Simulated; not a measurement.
# GeSiH4O (SMILES [SiH3][O][GeH]): CCSD/def2-SVP

What is the vertical singlet–triplet gap of GeSiH4O at CCSD/def2-SVP? 

The calculation is run with an electronic-structure code.

68 further runs of the same task are left out: 68 set aside as unsound or not needed.

## (1) Starting point

GeSiH4O has 7 atoms, charge 0, and is taken as a singlet. SMILES: `[SiH3][O][GeH]`. The coordinates come from a PBE0-D4/def2-TZVP relaxation. This is one conformer, not always the lowest.

Bond lengths: Si1–O2 1.643 Å, O2–Ge3 1.789 Å, Si1–H4 1.490 Å, Si1–H5 1.485 Å, Si1–H6 1.485 Å, Ge3–H7 1.605 Å. Angles: Si1–O2–Ge3 134.1°, O2–Si1–H4 110.8°, O2–Si1–H5 109.3°, O2–Si1–H6 109.3°, O2–Ge3–H7 93.5°, H4–Si1–H5 109.1°, H4–Si1–H6 109.1°, H5–Si1–H6 109.4°.

## (2) A single-point energy at CCSD/def2-SVP

File job.yaml:

```yaml
crystal:
  periodic: [false, false, false]
  atoms:
    - {symbol: Si, position_ang: [-0.741700, 0.650900, -0.296500]}
    - {symbol: O, position_ang: [0.533500, -0.139300, 0.373700]}
    - {symbol: Ge, position_ang: [1.261400, -1.756200, 0.134200]}
    - {symbol: H, position_ang: [-1.409200, -0.197600, -1.323800]}
    - {symbol: H, position_ang: [-0.260900, 1.901300, -0.937500]}
    - {symbol: H, position_ang: [-1.722500, 0.988100, 0.766400]}
    - {symbol: H, position_ang: [2.400800, -1.515100, 1.238000]}
basis:
  gaussian:
    orbitals: def2-SVP
scf:
  omitted_lower_state_checks: [cluster_reference, increment]
accuracy: high
correlation:
  method: ccsd
  frozen_orbitals: {Ge: 9, H: 0, O: 1, Si: 5}
```

On the command line:

```console
$ dft run job.yaml --threads 1 --pin off --max-ram 3480MiB --events-out events.jsonl --progress --plain --runs-dir runs
```

Output, shortened:

```text
Warning: RAYON_NUM_THREADS=1 ignored (pool sized by the plan → 1); use --threads N
Functional definition: HF
  name "HF"
[...]
1725 factors; integrals over basis functions are off by at most 5.4e-9 eV
[...]
mean field -66425.83134566 eV, -2441.1042769073 hartree, gradient 9.3e-9 eV, S^2 0.000000; 0 other end points of the search recorded, 0 dependent functions left out
15 core orbitals not correlated: weight in the atoms' cores, before any rotation towards them, 1.000 or more for the frozen orbitals, at most 0.000 for the correlated occupied ones
reference -66425.83134566 eV, -2441.1042769073 hartree; 14, 14 occupied and 55, 55 virtual orbitals, 1725 factors
second order -13.52252132 eV of doubles, -0.00000000 eV of singles
cycle   1  -13.67087857 eV  change   -1.5e-1 eV  update   1.1e-1
[...]
cycle  21  -14.30040058 eV  change    2.9e-9 eV  update   2.6e-9
Total energy: -66440.13174624 eV, -2441.6298069356 hartree
Checks for a lower state left out: cluster_reference, increment
```

Run time: 12 s. Hardware: 1 thread of AMD EPYC 7R43 (Zen 3), shared host; peak memory 0.41 GiB.

## (3) The triplet

File in.yaml:

```yaml
basis:
  gaussian:
    orbitals: def2-SVP
crystal:
  periodic: [false, false, false]
  atoms:
    - {symbol: Si, position_ang: [-0.741700, 0.650900, -0.296500]}
    - {symbol: O, position_ang: [0.533500, -0.139300, 0.373700]}
    - {symbol: Ge, position_ang: [1.261400, -1.756200, 0.134200]}
    - {symbol: H, position_ang: [-1.409200, -0.197600, -1.323800]}
    - {symbol: H, position_ang: [-0.260900, 1.901300, -0.937500]}
    - {symbol: H, position_ang: [-1.722500, 0.988100, 0.766400]}
    - {symbol: H, position_ang: [2.400800, -1.515100, 1.238000]}
correlation:
  method: ccsd
  frozen_orbitals: {Ge: 9, H: 0, O: 1, Si: 5}
magnetization:
  spin_polarized: true
  initial_magnetization: 2
scf:
  omitted_lower_state_checks: [cluster_reference, increment]
accuracy: high
```

On the command line:

```console
$ dft run in.yaml --threads 1 --pin off --max-ram 3480MiB --events-out events.jsonl --progress --plain --runs-dir runs
```

Output, shortened:

```text
Warning: RAYON_NUM_THREADS=1 ignored (pool sized by the plan → 1); use --threads N
Functional definition: HF
  name "HF"
[...]
1725 factors; integrals over basis functions are off by at most 5.4e-9 eV
[...]
mean field -66424.35274062 eV, -2441.0499391742 hartree, gradient 3.3e-8 eV, S^2 2.013022; 0 other end points of the search recorded, 0 dependent functions left out
15 core orbitals not correlated: weight in the atoms' cores, before any rotation towards them, 1.000 or more for the frozen orbitals, at most 0.000 for the correlated occupied ones
reference -66424.35274062 eV, -2441.0499391742 hartree; 15, 13 occupied and 54, 56 virtual orbitals, 1725 factors
second order -13.07412198 eV of doubles, -0.00000000 eV of singles
cycle   1  -13.18035688 eV  change   -1.1e-1 eV  update   1.1e-1
[...]
cycle  24  -13.79134081 eV  change  -4.1e-10 eV  update   1.3e-9
Total energy: -66438.14408143 eV, -2441.5567616009 hartree
Checks for a lower state left out: cluster_reference, increment
```

Run time: 37 s. Hardware: 1 thread of AMD EPYC 7R43 (Zen 3), shared host; peak memory 0.72 GiB.

## (4) What came out

At CCSD/def2-SVP, 15 core orbitals frozen:

| quantity | value |
| --- | --- |
| singlet: total energy | -2441.62981 Eh |
| singlet: correlation energy (15 core orbitals frozen) | -525.5 mEh |
| singlet: T1 diagnostic | 0.015 |
| triplet: total energy | -2441.55676 Eh |
| triplet: correlation energy (15 core orbitals frozen) | -506.8 mEh |
| triplet: ⟨S²⟩ of the reference determinant | 2.013 |
| triplet: T1 diagnostic | 0.017 |
| vertical energy of the triplet above the singlet | 1.988 eV |

What this shows: At this shape the triplet lies 1.99 eV (192 kJ/mol) above the singlet.
